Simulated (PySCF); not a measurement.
**C3H7B (SMILES C=CBC): MP2/ANO-RCC-MB (sfX2C)**

Aim: the vertical ionisation energy of C3H7B at MP2/ANO-RCC-MB (sfX2C), from 2 runs. The job is set up through a Python script.

The calculation is run with PySCF 2.14.0.

## (1) The structure to begin with

C3H7B has 11 atoms, charge 0, and is taken as a singlet. SMILES: `C=CBC`. The shape is that of a PBE0-D4/def2-TZVP optimisation. This is one conformer, not always the lowest.

Bond lengths: C1–C2 1.337 Å, C2–B3 1.544 Å, B3–C4 1.560 Å, C1–H5 1.087 Å, C1–H6 1.087 Å, C2–H7 1.091 Å, B3–H8 1.203 Å, C4–H9 1.098 Å, C4–H10 1.090 Å, C4–H11 1.098 Å. Some angles: C1–C2–B3 121.1°, C2–B3–C4 121.9°, C1–C2–H7 117.6°, B3–C2–H7 121.2°, C2–C1–H5 123.0°, C2–C1–H6 120.6°, C2–B3–H8 116.7°, C4–B3–H8 121.5°, B3–C4–H9 109.7°, B3–C4–H10 115.5°.

## (2) A single-point energy at MP2/ANO-RCC-MB (sfX2C)

File mol.xyz:

```xyz
11
C3H7B
C     -1.811200     0.396800     0.970100
C     -0.942800    -0.124700     0.097600
B      0.556800     0.239600     0.148600
C      1.587000    -0.368900    -0.853000
H     -2.871700     0.158400     0.964800
H     -1.475800     1.092700     1.734300
H     -1.331100    -0.818800    -0.648500
H      0.894500     1.017600     1.001800
H      1.279900    -0.144300    -1.882900
H      2.618100    -0.040700    -0.722200
H      1.561700    -1.464800    -0.790200
```

File input.py:

```python
from pyscf import gto, scf, mp

mol = gto.M(
    atom='mol.xyz',
    spin=0,
    basis='ano-rcc-mb',
    max_memory=1860,
    verbose=3,
)

mf = scf.RHF(mol)
mf = mf.sfx2c1e()
mf.conv_tol = 1e-10
mf.kernel()
if not mf.converged:
    mf = mf.newton().run(mf.mo_coeff, mf.mo_occ)

pt = mp.MP2(mf, frozen=4).run()
e_final = pt.e_tot
print('E(%s) = %.9f' % ('MP2', e_final))
```

Run with:

```console
$ OMP_NUM_THREADS=1 python input.py
```

Log:

```text
converged SCF energy = -142.220744477426
E(RMP2) = -142.411138016257  E_corr = -0.190393538831602
E(SCS-RMP2) = -142.425139435211  E_corr = -0.204394957785333
E(MP2) = -142.411138016
```

It took 4.8 s on 1 thread of Arm Neoverse V1, shared host; peak memory 0.14 GiB.

## (3) The doublet cation, same level

File geometry.xyz:

```xyz
11

C     -1.811200     0.396800     0.970100
C     -0.942800    -0.124700     0.097600
B      0.556800     0.239600     0.148600
C      1.587000    -0.368900    -0.853000
H     -2.871700     0.158400     0.964800
H     -1.475800     1.092700     1.734300
H     -1.331100    -0.818800    -0.648500
H      0.894500     1.017600     1.001800
H      1.279900    -0.144300    -1.882900
H      2.618100    -0.040700    -0.722200
H      1.561700    -1.464800    -0.790200
```

File input.py:

```python
from pyscf import gto, scf, mp

system = gto.M(
    atom='geometry.xyz',
    verbose=4,
    charge=1,
    spin=1,
    basis='ano-rcc-mb',
    max_memory=1860,
)

hf = scf.UHF(system)
hf = hf.sfx2c1e()
hf.conv_tol = 1e-10
hf.kernel()
if not hf.converged:
    hf = hf.newton().run(hf.mo_coeff, hf.mo_occ)

pt = mp.MP2(hf, frozen=4).run()
e_final = pt.e_tot
print('E = %.10f Eh' % e_final)
```

Run with:

```console
$ OMP_NUM_THREADS=1 python input.py
```

Log:

```text
PySCF version 2.14.0

[INPUT] num. atoms = 11
[INPUT] num. electrons = 29
[INPUT] charge = 1
[INPUT] spin (= nelec alpha-beta = 2S) = 1
[INPUT] symmetry False subgroup None
[INPUT] Mole.unit = angstrom
[INPUT] Symbol           X                Y                Z      unit          X                Y                Z       unit  Magmom
[INPUT]  1 C     -1.811200000000   0.396800000000   0.970100000000 AA   -3.422671956812   0.749843326227   1.833223313441 Bohr   0.0
[INPUT]  2 C     -0.942800000000  -0.124700000000   0.097600000000 AA   -1.781633790240  -0.235648847733   0.184437269758 Bohr   0.0
[INPUT]  3 B      0.556800000000   0.239600000000   0.148600000000 AA    1.052199506158   0.452778379446   0.280813302110 Bohr   0.0
[INPUT]  4 C      1.587000000000  -0.368900000000  -0.853000000000 AA    2.998995359685  -0.697119967352  -1.611936384254 Bohr   0.0
[INPUT]  5 H     -2.871700000000   0.158400000000   0.964800000000 AA   -5.426726511913   0.299332618131   1.823207764980 Bohr   0.0
[INPUT]  6 H     -1.475800000000   1.092700000000   1.734300000000 AA   -2.788857814633   2.064903736312   3.277352017833 Bohr   0.0
[INPUT]  7 H     -1.331100000000  -0.818800000000  -0.648500000000 AA   -2.515414444409  -1.547307750794  -1.225487391780 Bohr   0.0
[INPUT]  8 H      0.894500000000   1.017600000000   1.001800000000 AA    1.690360018423   1.922985304357   1.893127631589 Bohr   0.0
[INPUT]  9 H      1.279900000000  -0.144300000000  -1.882900000000 AA    2.418660466831  -0.272687479775  -3.558165319944 Bohr   0.0
[INPUT] 10 H      2.618100000000  -0.040700000000  -0.722200000000 AA    4.947491966724  -0.076911853270  -1.364760207161 Bohr   0.0
[INPUT] 11 H      1.561700000000  -1.464800000000  -0.790200000000 AA    2.951185288733  -2.768070827263  -1.493261583631 Bohr   0.0

nuclear repulsion = 98.7222506574016
number of shells = 15
number of NR pGTOs = 220
number of NR cGTOs = 27
basis = ano-rcc-mb
ecp = {}

******** <class 'pyscf.x2c.sfx2c1e.sfX2C1eUHF'> ********
method = sfX2C1eUHF
initial guess = minao
damping factor = 0
level_shift factor = 0
DIIS = <class 'pyscf.scf.diis.CDIIS'>
diis_start_cycle = 1
diis_space = 8
diis_damp = 0
SCF conv_tol = 1e-10
SCF conv_tol_grad = None
SCF max_cycles = 50
direct_scf = True
direct_scf_tol = 1e-13
number electrons alpha = 15  beta = 14

******** <class 'pyscf.x2c.sfx2c1e.SpinFreeX2CHelper'> ********
approx = 1e
xuncontract = 1
Set gradient conv threshold to 1e-05
init E= -142.896214651418
[... the frontier-level lines of each cycle are left out ...]

cycle= 1 E= -141.742779139741  delta_E= 1.15  |g|= 0.296  |ddm|= 2.89
cycle= 2 E= -141.816850749339  delta_E= -0.0741  |g|= 0.0614  |ddm|= 0.617
cycle= 3 E= -141.820574731491  delta_E= -0.00372  |g|= 0.0188  |ddm|= 0.122
cycle= 4 E= -141.82109773857  delta_E= -0.000523  |g|= 0.00532  |ddm|= 0.0495
cycle= 5 E= -141.821155315253  delta_E= -5.76e-05  |g|= 0.00304  |ddm|= 0.0127
cycle= 6 E= -141.821179955356  delta_E= -2.46e-05  |g|= 0.00107  |ddm|= 0.0125
cycle= 7 E= -141.821183781204  delta_E= -3.83e-06  |g|= 0.000521  |ddm|= 0.0047
cycle= 8 E= -141.821184968879  delta_E= -1.19e-06  |g|= 0.000209  |ddm|= 0.003
cycle= 9 E= -141.821185191801  delta_E= -2.23e-07  |g|= 0.000111  |ddm|= 0.00113
cycle= 10 E= -141.821185268291  delta_E= -7.65e-08  |g|= 7.15e-05  |ddm|= 0.000653
cycle= 11 E= -141.821185307237  delta_E= -3.89e-08  |g|= 4.6e-05  |ddm|= 0.000444
cycle= 12 E= -141.821185329524  delta_E= -2.23e-08  |g|= 2.38e-05  |ddm|= 0.000441
cycle= 13 E= -141.821185335146  delta_E= -5.62e-09  |g|= 6.02e-06  |ddm|= 0.000296
cycle= 14 E= -141.821185335328  delta_E= -1.82e-10  |g|= 1.69e-06  |ddm|= 5.06e-05
cycle= 15 E= -141.821185335336  delta_E= -7.11e-12  |g|= 7.65e-07  |ddm|= 7.17e-06
Extra cycle  E= -141.821185335336  delta_E= -7.96e-13  |g|= 4.73e-07  |ddm|= 1.53e-06
converged SCF energy = -141.821185335336  <S^2> = 0.75290149  2S+1 = 2.0028994

******** <class 'pyscf.mp.ump2.UMP2'> ********
nocc = (np.int64(11), np.int64(10)), nmo = (23, 23)
frozen orbitals 4
E(UMP2) = -141.979304268968  E_corr = -0.158118933631685
E(SCS-UMP2) = -141.991560265246  E_corr = -0.170374929909468
E_corr(same-spin) = -0.0223474505175615
E_corr(oppo-spin) = -0.135771483114123
E = -141.9793042690 Eh
```

Wall time 4.5 s (1 thread of Arm Neoverse V1, shared host); peak memory 0.14 GiB.

## (4) Results

Level: MP2/ANO-RCC-MB (sfX2C), 4 core orbitals frozen.

| quantity | value |
| --- | --- |
| singlet C3H7B: total energy | -142.41114 Eh |
| singlet C3H7B: dipole moment (Hartree–Fock density) | 0.78 D |
| singlet C3H7B: HOMO energy (Hartree–Fock orbitals) | -12.01 eV |
| singlet C3H7B: LUMO energy (Hartree–Fock orbitals) | 1.72 eV |
| singlet C3H7B: HOMO–LUMO gap (Hartree–Fock orbitals) | 13.73 eV |
| singlet C3H7B: correlation energy (4 core orbitals frozen) | -190.4 mEh |
| doublet cation: total energy | -141.97930 Eh |
| doublet cation: HOMO energy (Hartree–Fock orbitals) (highest over α and β) | -19.06 eV |
| doublet cation: LUMO energy (Hartree–Fock orbitals) (lowest over α and β) | -9.79 eV |
| doublet cation: correlation energy (4 core orbitals frozen) | -158.1 mEh |
| doublet cation: ⟨S²⟩ of the reference determinant | 0.753 |
| vertical ionisation energy (to the doublet cation) | 11.751 eV |

In words: Removing an electron at fixed nuclei costs 11.75 eV (1134 kJ/mol). In a minimal basis such a difference can be off by several eV, whatever the method.
